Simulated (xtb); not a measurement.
**GFN1-xTB run of SnH2OF2 (SMILES [OH][SnH]([F])[F])**

Aim: the vertical singlet–triplet gap of SnH2OF2 at GFN1-xTB, from 2 runs. 

The calculation is run with xtb 6.7.1.

13 further runs of the same task are left out: 13 set aside as unsound or not needed.

## Step 1: The structure to begin with

The species is SnH2OF2 (6 atoms), meant as a singlet with charge 0. SMILES: `[OH][SnH]([F])[F]`. The shape is that of a PBE0-D4/def2-TZVP optimisation. This is one conformer, not always the lowest.

Bond lengths: O1–Sn2 1.929 Å, Sn2–F3 1.904 Å, Sn2–F4 1.904 Å, O1–H5 0.961 Å, Sn2–H6 1.682 Å. Angles: O1–Sn2–F3 107.5°, O1–Sn2–F4 107.5°, F3–Sn2–F4 102.4°, O1–Sn2–H6 114.0°, F3–Sn2–H6 112.3°, F4–Sn2–H6 112.3°, Sn2–O1–H5 113.7°.

## Step 2: Energy and forces at GFN1-xTB

Input file .CHRG:

```
0
```

Input file .UHF:

```
0
```

Input file geom.xyz:

```xyz
6

O     -0.221300     1.145800    -1.007000
Sn     0.083300    -0.083000     0.449000
F      1.584900    -1.157700    -0.013100
F     -1.341300    -1.345500     0.438600
H     -0.331000     0.715600    -1.859800
H      0.267500     0.660800     1.946100
```

Started as:

```
$ xtb geom.xyz --grad --gfn 1 > run.log
```

The program printed, cut to the lines that bear on the results:

```text
* xtb version 6.7.1
[...]
          :  # basis functions                  26          :
[...]
          :  # electrons                        26          :
[...]
          :  Hamiltonian                  GFN1-xTB          :
[...]
          :  net charge                          0          :
          :  unpaired electrons                  0          :
[...]
   *** convergence criteria satisfied after 9 iterations ***
[...]
         ::                     SUMMARY                     ::
         :::::::::::::::::::::::::::::::::::::::::::::::::::::
         :: total energy             -18.555057323360 Eh    ::
         :: gradient norm              0.019612699372 Eh/a0 ::
         :: HOMO-LUMO gap              5.114925311750 eV    ::
         ::.................................................::
         :: SCC energy               -18.584276272090 Eh    ::
         :: -> electrostatic           0.082390316969 Eh    ::
         :: repulsion energy           0.030410633144 Eh    ::
         :: dispersion energy         -0.001191684414 Eh    ::
         :: halogen bond corr.         0.000000000000 Eh    ::
         :: add. restraining           0.000000000000 Eh    ::
         :: total charge              -0.000000000000 e     ::
         :::::::::::::::::::::::::::::::::::::::::::::::::::::
[...]
        13        2.0000           -0.5186280             -14.1126 (HOMO)
        14                         -0.3306579              -8.9977 (LUMO)
[...]
     #   Z sym  total        # sym  WBO       # sym  WBO       # sym  WBO
 ---------------------------------------------------------------------------
     1   8 O    2.103 --     5 H    0.864     2 Sn   0.854     6 H    0.180
                             4 F    0.102     3 F    0.102
     2  50 Sn   2.903 --     1 O    0.854     3 F    0.791     4 F    0.791
                             6 H    0.467
     3   9 F    1.144 --     2 Sn   0.791     6 H    0.163     1 O    0.102
     4   9 F    1.144 --     2 Sn   0.791     6 H    0.163     1 O    0.102
     5   1 H    0.869 --     1 O    0.864
     6   1 H    0.975 --     2 Sn   0.467     1 O    0.180     3 F    0.163
                             4 F    0.163
 ---------------------------------------------------------------------------
[...]
          | TOTAL ENERGY              -18.555057323360 Eh   |
          | GRADIENT NORM               0.019612699372 Eh/α |
          | HOMO-LUMO GAP               5.114925311750 eV   |
           -------------------------------------------------
[...]
```

Standard error:

```text
normal termination of xtb
```

Run time: 0.03 s. Hardware: 1 thread of AMD EPYC 9R14 (Zen 4), shared host.

## Step 3: The triplet

Input file mol.coord:

```
$coord
     -0.418196391380      2.165248193596     -1.902954207498  o
      0.157414186181     -0.156847268344      0.848487029957  sn
      2.995026934919     -2.187735934479     -0.024755412233  f
     -2.534689650961     -2.542626500684      0.828833878261  f
     -0.625499347251      1.352288014782     -3.514512646579  h
      0.505501738337      1.248731023153      3.677596011134  h
$end
```

Started as:

```
$ xtb mol.coord --json --grad -c 0 --uhf 2 --gfn 1 | tee mol.out
```

The program printed, cut to the lines that bear on the results:

```text
* xtb version 6.7.1
[...]
          :  # basis functions                  26          :
[...]
          :  # electrons                        26          :
[...]
          :  Hamiltonian                  GFN1-xTB          :
[...]
          :  net charge                          0          :
          :  unpaired electrons                  2          :
[...]
   *** convergence criteria satisfied after 17 iterations ***
[...]
         ::                     SUMMARY                     ::
         :::::::::::::::::::::::::::::::::::::::::::::::::::::
         :: total energy             -18.362041813221 Eh    ::
         :: gradient norm              0.149880825403 Eh/a0 ::
         :: HOMO-LUMO gap              4.340723382657 eV    ::
         ::.................................................::
         :: SCC energy               -18.391260761950 Eh    ::
         :: -> electrostatic           0.068418663788 Eh    ::
         :: repulsion energy           0.030410633143 Eh    ::
         :: dispersion energy         -0.001191684414 Eh    ::
         :: halogen bond corr.         0.000000000000 Eh    ::
         :: add. restraining           0.000000000000 Eh    ::
         :: total charge               0.000000000000 e     ::
         :::::::::::::::::::::::::::::::::::::::::::::::::::::
[...]
        14        1.0000           -0.3283132              -8.9339 (HOMO)
        15                         -0.1687945              -4.5931 (LUMO)
[...]
     #   Z sym  total        # sym  WBO       # sym  WBO       # sym  WBO
 ---------------------------------------------------------------------------
     1   8 o    1.938 --     5 h    0.868     2 sn   0.751     3 f    0.148
                             4 f    0.148
     2  50 sn   2.601 --     1 o    0.751     4 f    0.675     3 f    0.674
                             6 h    0.488
     3   9 f    1.077 --     2 sn   0.674     4 f    0.173     1 o    0.148
     4   9 f    1.079 --     2 sn   0.675     3 f    0.173     1 o    0.148
     5   1 h    0.917 --     1 o    0.868
     6   1 h    0.680 --     2 sn   0.488
 ---------------------------------------------------------------------------
[...]
          | TOTAL ENERGY              -18.362041813221 Eh   |
          | GRADIENT NORM               0.149880825403 Eh/α |
          | HOMO-LUMO GAP               4.340723382657 eV   |
           -------------------------------------------------
[...]
```

Standard error:

```text
normal termination of xtb
```

Run time: 0.034 s. Hardware: 1 thread of AMD EPYC 9R14 (Zen 4), shared host.

## Step 4: What came out

Level: GFN1-xTB.

| quantity | value |
| --- | --- |
| singlet: total energy | -18.55506 Eh |
| singlet: dipole moment | 2.90 D |
| singlet: HOMO energy | -14.11 eV |
| singlet: LUMO energy | -9.00 eV |
| singlet: HOMO–LUMO gap | 5.11 eV |
| singlet: dispersion energy | -3.13 kJ/mol |
| singlet: largest force on an atom | 0.633 eV/Å |
| triplet: total energy | -18.36204 Eh |
| triplet: dipole moment | 2.41 D |
| triplet: HOMO energy (partly filled) | -8.93 eV |
| triplet: LUMO energy | -4.59 eV |
| triplet: dispersion energy | -3.13 kJ/mol |
| triplet: largest force on an atom | 4.076 eV/Å |
| vertical energy of the triplet above the singlet | 5.252 eV |

The method runs without spin polarisation, so open shells lack the exchange term that lowers high spin: such gaps come out too high and can have the wrong sign. The largest force (singlet) is 0.63 eV/Å: the shape isn't a stationary point for this species at this level. At this shape the triplet lies 5.25 eV (507 kJ/mol) above the singlet. Mulliken charges (triplet) run from -0.54 on O1 to +0.63 on Sn2.
